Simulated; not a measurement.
# LiI (Lithium Iodide): CCSD(T)/ANO-RCC-VDZ (sfX2C)

What is the vertical singlet–triplet gap of LiI (Lithium Iodide) at CCSD(T)/ANO-RCC-VDZ (sfX2C)? 

Program for the calculation: unnamed code.

9 further runs of the same task are left out: 3 for a known fault of the program, 1 that didn't finish, 5 set aside as unsound or not needed.

## 1. The structure to begin with

LiI has 2 atoms, charge 0, and is taken as a singlet. As SMILES, `[Li][I]`. The bond length is the measured one.

Bond lengths: Li1–I2 2.392 Å.

## 2. A single-point energy at CCSD(T)/ANO-RCC-VDZ (sfX2C)

Input file in.yaml:

```yaml
crystal:
  periodic: [false, false, false]
  atoms:
    - {symbol: Li, position_ang: [0.000000, 0.000000, 0.000000]}
    - {symbol: I, position_ang: [0.000000, 0.000000, 2.391924]}
basis:
  gaussian: {orbitals: ANO-RCC-VDZ.json}
accuracy: high
output: {orbitals: {seedname: orbitals}}
hamiltonian: {pseudopotentials: {relativity: scalar}}
correlation: {method: ccsd_t, diis_vectors: 3}
```

The basis set ANO-RCC-VDZ is read from a file made from the Basis Set Exchange's data (not shown).

Launch:

```
$ dft run in.yaml --threads 1 --pin off --max-ram 2610MiB --events-out events.jsonl --progress --plain --runs-dir runs
```

Output, cut to the lines that bear on the results:

```text
Warning: RAYON_NUM_THREADS=1 ignored (pool sized by the plan → 1); use --threads N
Functional definition: HF
  name "HF"
[...]
921 factors; integrals over basis functions are off by at most 4.3e-9 eV
[...]
mean field -193750.07638849 eV, -7120.1839787585 hartree, gradient 3.4e-8 eV, S^2 0.000000; 0 other end points of the search recorded, 0 dependent functions left out
18 core orbitals not correlated: weight in the atoms' cores, before any rotation towards them, 1.000 or more for the frozen orbitals, at most 0.000 for the correlated occupied ones
reference -193750.07638849 eV, -7120.1839787585 hartree; 10, 10 occupied and 12, 12 virtual orbitals, 921 factors
second order -1.20890891 eV of doubles, -0.00000000 eV of singles
cycle   1  -1.34464828 eV  change   -1.4e-1 eV  update   3.9e-2
[...]
cycle  20  -1.39270812 eV  change  -1.8e-11 eV  update   1.4e-9
perturbative correction -0.01503692 eV, -0.0005525967 hartree
Total energy: -193751.48413353 eV, -7120.2357124344 hartree
Relativity: scalar
```

Run time: 6 s. Hardware: 1 thread of Arm Neoverse V2, shared host.

## 3. The triplet, same level

Input file in.yaml:

```yaml
basis:
  gaussian: {orbitals: ANO-RCC-VDZ.json}
crystal:
  periodic: [false, false, false]
  atoms:
    - {symbol: Li, position_ang: [0.000000, 0.000000, 0.000000]}
    - {symbol: I, position_ang: [0.000000, 0.000000, 2.391924]}
magnetization: {spin_polarized: true, initial_magnetization: 2}
hamiltonian: {pseudopotentials: {relativity: scalar}}
correlation: {method: ccsd_t, diis_vectors: 3}
accuracy: high
output: {orbitals: {seedname: orbitals}}
```

The basis set ANO-RCC-VDZ is read from a file made from the Basis Set Exchange's data (not shown).

Launch:

```
$ dft run in.yaml --threads 1 --pin off --max-ram 2610MiB --events-out events.jsonl --progress --plain --runs-dir runs
```

Output, cut to the lines that bear on the results:

```text
Warning: RAYON_NUM_THREADS=1 ignored (pool sized by the plan → 1); use --threads N
[... 2 set-up lines as earlier in the session ...]
[...]
921 factors; integrals over basis functions are off by at most 4.3e-9 eV
[...]
mean field -193746.75338927 eV, -7120.0618607895 hartree, gradient 3.1e-8 eV, S^2 2.000305; 16 other end points of the search recorded, 0 dependent functions left out
determinant -193746.75338927 eV, -7120.0618607895 hartree, with singles and doubles -193747.87771398 eV, -7120.1031789605 hartree
determinant -193746.20152156 eV, -7120.0415800251 hartree, with singles and doubles -193747.34842760 eV, -7120.0837280447 hartree
determinant -193745.35609105 eV, -7120.0105110270 hartree, with singles and doubles -193746.46793369 eV, -7120.0513704903 hartree
determinant -193745.20565570 eV, -7120.0049826297 hartree, with singles and doubles -193746.32294240 eV, -7120.0460421587 hartree
determinant -193744.66065941 eV, -7119.9849543857 hartree, with singles and doubles -193745.76349084 eV, -7120.0254826930 hartree
determinant -193743.62491083 eV, -7119.9468913275 hartree, with singles and doubles -193744.85513412 eV, -7119.9921011993 hartree
determinant -193746.75338927 eV, -7120.0618607895 hartree, with singles and doubles -193747.87786115 eV, -7120.1031843688 hartree
determinant -193746.20152156 eV, -7120.0415800251 hartree, with singles and doubles -193747.35097176 eV, -7120.0838215410 hartree
18 core orbitals not correlated: weight in the atoms' cores, before any rotation towards them, 1.000 or more for the frozen orbitals, at most 0.000 for the correlated occupied ones
reference -193746.75338927 eV, -7120.0618607895 hartree; 11, 9 occupied and 11, 13 virtual orbitals, 921 factors
second order -0.94632510 eV of doubles, -0.00000000 eV of singles
cycle   1  -1.12447251 eV  change   -6.3e-7 eV  update   2.4e-6
[...]
cycle  13  -1.12447238 eV  change  -3.7e-11 eV  update   1.7e-9
perturbative correction -0.00575921 eV, -0.0002116472 hartree
Total energy: -193747.88362087 eV, -7120.1033960345 hartree
Relativity: scalar
```

Wall time 12 s (1 thread of Arm Neoverse V2, shared host).

## 4. Results

At CCSD(T)/ANO-RCC-VDZ (sfX2C), 18 core orbitals frozen:

| quantity | value |
| --- | --- |
| singlet: total energy | -7120.23571 Eh |
| singlet: HOMO energy (Hartree–Fock orbitals) | -8.78 eV |
| singlet: LUMO energy (Hartree–Fock orbitals) | -0.44 eV |
| singlet: HOMO–LUMO gap (Hartree–Fock orbitals) | 8.35 eV |
| singlet: correlation energy (18 core orbitals frozen) | -51.7 mEh |
| singlet: (T) correction | -0.55 mEh |
| singlet: T1 diagnostic | 0.009 |
| triplet: total energy | -7120.10340 Eh |
| triplet: HOMO energy (Hartree–Fock orbitals) (highest over α and β) | -4.69 eV |
| triplet: LUMO energy (Hartree–Fock orbitals) (lowest over α and β) | -3.09 eV |
| triplet: correlation energy (18 core orbitals frozen) | -41.5 mEh |
| triplet: (T) correction | -0.21 mEh |
| triplet: ⟨S²⟩ of the reference determinant | 2.000 |
| triplet: T1 diagnostic | 0.004 |
| vertical energy of the triplet above the singlet | 3.601 eV |

In words: At this shape the triplet lies 3.60 eV (347 kJ/mol) above the singlet. The triples (singlet) make up 1.1 % of the correlation energy. The triples (triplet) make up 0.5 % of the correlation energy.
